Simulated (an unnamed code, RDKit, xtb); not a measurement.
# C3H8OSeSi2: which of the isomers drawn lies lowest?, part 2 of 2

A sample of isomers of C3H8OSeSi2 is drawn. Aim: find which of them has the lowest free energy at 298.15 K, then its properties. The sample is small against all isomers, and the most stable one of this formula need not be in it.

xtb, the unnamed code and PySCF; isolated molecules. The steps go on from the part before.

**10. c471a at MP2/def2-TZVPP**

Contents of input.yaml:

```yaml
crystal:
  periodic: [false, false, false]
  atoms:
    - symbol: C
      position_ang: [-2.558334, -0.759345, 0.468054]
    - symbol: C
      position_ang: [-2.792482, -1.377802, 1.636202]
    - symbol: C
      position_ang: [-1.712504, -1.802368, 2.586232]
    - symbol: O
      position_ang: [-0.467703, 1.264578, 0.045218]
    - symbol: Se
      position_ang: [0.120915, -1.415703, 1.910528]
    - symbol: Si
      position_ang: [-0.318702, 2.505583, 1.151491]
    - symbol: Si
      position_ang: [-0.778288, -0.369923, 0.077915]
    - symbol: H
      position_ang: [-0.582168, 3.782446, 0.435019]
    - symbol: H
      position_ang: [-1.306881, 2.346751, 2.257728]
    - symbol: H
      position_ang: [1.056509, 2.530847, 1.721766]
    - symbol: H
      position_ang: [-0.266916, -0.888997, -1.213447]
    - symbol: H
      position_ang: [-3.399098, -0.473406, -0.173130]
    - symbol: H
      position_ang: [-3.816442, -1.606698, 1.962776]
    - symbol: H
      position_ang: [-1.762716, -2.887047, 2.771476]
    - symbol: H
      position_ang: [-1.830696, -1.299376, 3.559448]
basis:
  gaussian:
    orbitals: def2-TZVPP
correlation:
  method: mp2
  frozen_orbitals: {O: 1, H: 0, C: 1, Si: 5, Se: 9}
```

Started as:

```sh
$ dft run input.yaml --threads 4 --pin off --max-ram 7830MiB --events-out events.jsonl --progress --plain --runs-dir runs
```

Log:

```text
Warning: RAYON_NUM_THREADS=4 ignored (pool sized by the plan → 4); use --threads N
Functional definition: HF
  name "HF"
  exchange = exact_x
  correlation = 0
2203 factors; integrals over basis functions are off by at most 1.1e-3 eV
mean field evaluation 1: about -86282.7264 eV, gradient 4.6e1 eV
mean field evaluation 2: about -86283.2042 eV, gradient 4.6e1 eV
mean field evaluation 4: about -86288.4963 eV, gradient 5.8e0 eV
mean field evaluation 8: about -86288.6202 eV, gradient 3.3e-1 eV
mean field evaluation 16: about -86288.6209 eV, gradient 2.7e-6 eV
mean field -86288.62090099 eV, -3171.0483295835 hartree, gradient 2.7e-6 eV, S^2 0.000000; 0 other end points of the search recorded, 0 dependent functions left out
23 core orbitals not correlated: weight in the atoms' cores, before any rotation towards them, 1.000 or more for the frozen orbitals, at most 0.000 for the correlated occupied ones
reference -86288.62090099 eV, -3171.0483295835 hartree; 25, 25 occupied and 320, 320 virtual orbitals, 2203 factors
second order -33.49834105 eV of doubles, -0.00000000 eV of singles
Total energy: -86322.11924204 eV, -3172.2793709111 hartree
```

It took 15 s on 4 threads of Arm Neoverse V1, shared host; peak memory 1.5 GiB.

**11. c606a at CCSD(T)/def2-SVP**

Contents of input.yaml:

```yaml
crystal:
  periodic: [false, false, false]
  atoms:
    - {symbol: C, position_ang: [-1.855745, -0.262071, 0.721300]}
    - {symbol: C, position_ang: [-1.716011, -1.551372, 1.074471]}
    - {symbol: C, position_ang: [-0.788429, -2.390442, 0.229921]}
    - {symbol: O, position_ang: [-0.219237, -1.588967, -0.791355]}
    - {symbol: Se, position_ang: [1.006008, 1.451046, -0.483037]}
    - {symbol: Si, position_ang: [2.160832, -0.002903, 0.880887]}
    - {symbol: Si, position_ang: [-0.757355, 0.011641, -0.757874]}
    - {symbol: H, position_ang: [2.847496, -1.062859, 0.096141]}
    - {symbol: H, position_ang: [1.238350, -0.631654, 1.866754]}
    - {symbol: H, position_ang: [3.173857, 0.818999, 1.598673]}
    - {symbol: H, position_ang: [-1.419545, 0.435520, -2.018715]}
    - {symbol: H, position_ang: [-2.494029, 0.433884, 1.269086]}
    - {symbol: H, position_ang: [-2.224637, -2.021046, 1.924799]}
    - {symbol: H, position_ang: [0.015681, -2.826843, 0.852910]}
    - {symbol: H, position_ang: [-1.335985, -3.238733, -0.223810]}
basis:
  gaussian: {orbitals: def2-SVP}
total_charge: 0
correlation: {method: ccsd_t, frozen_orbitals: {O: 1, H: 0, C: 1, Si: 5, Se: 9}}
```

Started as:

```sh
$ dft run input.yaml --threads 4 --pin off --max-ram 7830MiB --events-out events.jsonl --progress --plain --runs-dir runs
```

Log (excerpt; [...] marks lines left out):

```text
Warning: RAYON_NUM_THREADS=4 ignored (pool sized by the plan → 4); use --threads N
[... 2 set-up lines as earlier in the session ...]
[...]
1622 factors; integrals over basis functions are off by at most 1.2e-3 eV
[...]
mean field -86267.73250087 eV, -3170.2806950377 hartree, gradient 9.0e-6 eV, S^2 0.000000; 0 other end points of the search recorded, 0 dependent functions left out
23 core orbitals not correlated: weight in the atoms' cores, before any rotation towards them, 1.000 or more for the frozen orbitals, at most 0.000 for the correlated occupied ones
reference -86267.73250087 eV, -3170.2806950377 hartree; 25, 25 occupied and 116, 116 virtual orbitals, 1622 factors
second order -27.34951197 eV of doubles, -0.00000000 eV of singles
cycle   1  -28.10515673 eV  change   -7.6e-1 eV  update   1.2e-1
[...]
cycle   9  -29.06013652 eV  change   -3.3e-5 eV  update   3.9e-5
perturbative correction -0.95318086 eV, -0.0350287503 hartree
Total energy: -86297.74581825 eV, -3171.3836641077 hartree
```

It took 59 s on 4 threads of Arm Neoverse V1, shared host; peak memory 1.6 GiB.

**12. The ranking**

Energies in kcal/mol from c471a; G adds the thermal terms to the CCSD(T)/def2-SVP + MP2/def2-TZVPP - MP2/def2-SVP energy. The columns left of the relaxed level are at the tight-binding geometries.

```csv
label,SMILES,spin,GFN2-xTB,HF/STO-3G,r2SCAN-D4/def2-SVP,B3LYP-D3(BJ)/def2-SVP,HF/def2-SVP,MP2/def2-SVP,CCSD(T)/def2-SVP + MP2/def2-TZVPP - MP2/def2-SVP,G,share at equilibrium,T1
c471a,[SiH3]O[Si@@H]1C=CC[Se]1,singlet,0.0,0.0,0.0,0.0,0.0,0.0,0.0,0.0,100.0 %,0.011
c606a,[SiH3][Se][Si@@H]1C=CCO1,singlet,21.0,-4.5,15.9,17.6,19.2,19.5,22.6,23.2,< 0.1 %,0.011
c178a,[SiH3][Se]C1=CC[SiH2]O1,singlet,27.8,9.5,41.2,42.1,47.8,44.3,48.7,48.5,< 0.1 %,0.012
```

Lowest found: c471a, `[SiH3]O[Si@@H]1C=CC[Se]1`, a singlet. Bond lengths: C1–C2 1.342 Å, C2–C3 1.500 Å, C3–Se5 1.992 Å, O4–Si6 1.669 Å, C1–Si7 1.863 Å, O4–Si7 1.664 Å, Se5–Si7 2.294 Å, Si6–H8 1.488 Å, Si6–H9 1.492 Å, Si6–H10 1.489 Å, Si7–H11 1.483 Å, C1–H12 1.095 Å, C2–H13 1.099 Å, C3–H14 1.102 Å, C3–H15 1.102 Å. Some angles: C1–C2–C3 123.8°, C2–C1–Si7 116.4°, C2–C3–Se5 113.1°, C3–Se5–Si7 89.9°, Si6–O4–Si7 137.2°, C1–Si7–O4 112.8°, C1–Si7–Se5 96.4°, O4–Si7–Se5 113.0°, C1–C2–H13 121.1°, C3–C2–H13 115.1°.

```xyz
15

C    -2.5583   -0.7593    0.4681
C    -2.7925   -1.3778    1.6362
C    -1.7125   -1.8024    2.5862
O    -0.4677    1.2646    0.0452
Se    0.1209   -1.4157    1.9105
Si   -0.3187    2.5056    1.1515
Si   -0.7783   -0.3699    0.0779
H    -0.5822    3.7824    0.4350
H    -1.3069    2.3468    2.2577
H     1.0565    2.5308    1.7218
H    -0.2669   -0.8890   -1.2134
H    -3.3991   -0.4734   -0.1731
H    -3.8164   -1.6067    1.9628
H    -1.7627   -2.8870    2.7715
H    -1.8307   -1.2994    3.5594
```

**13. Summary of results**

This closing draws on all 2 parts.

| quantity | value |
| --- | --- |
| lowest structure found | [SiH3]O[Si@@H]1C=CC[Se]1, singlet |
| next finalist | [SiH3][Se][Si@@H]1C=CCO1, singlet, 23.2 kcal/mol higher in G |
| share at equilibrium, among the finalists | 100.0 % |
| funnel | 30 starts, 29 minima at GFN2-xTB, 6 screening runs, 3 relaxed, 3 ranked |

What this shows: The search ends on `[SiH3]O[Si@@H]1C=CC[Se]1`. The margin of 23.2 kcal/mol over the next finalist is beyond the usual error of the last level; it says nothing of structures that weren't ranked. GFN2-xTB, r2SCAN-D4/def2-SVP, B3LYP-D3(BJ)/def2-SVP, HF/def2-SVP and MP2/def2-SVP already put its bonding pattern lowest among the structures in one piece; HF/STO-3G favours the singlet [SiH3][Se][Si@@H]1C=CCO1. The search is not exhaustive (a finite list of starts, one conformer a finalist), so a lower isomer can't be ruled out. Only 12 drawn patterns were tried, so whole families of isomers are missing, and the result ranks this sample alone.
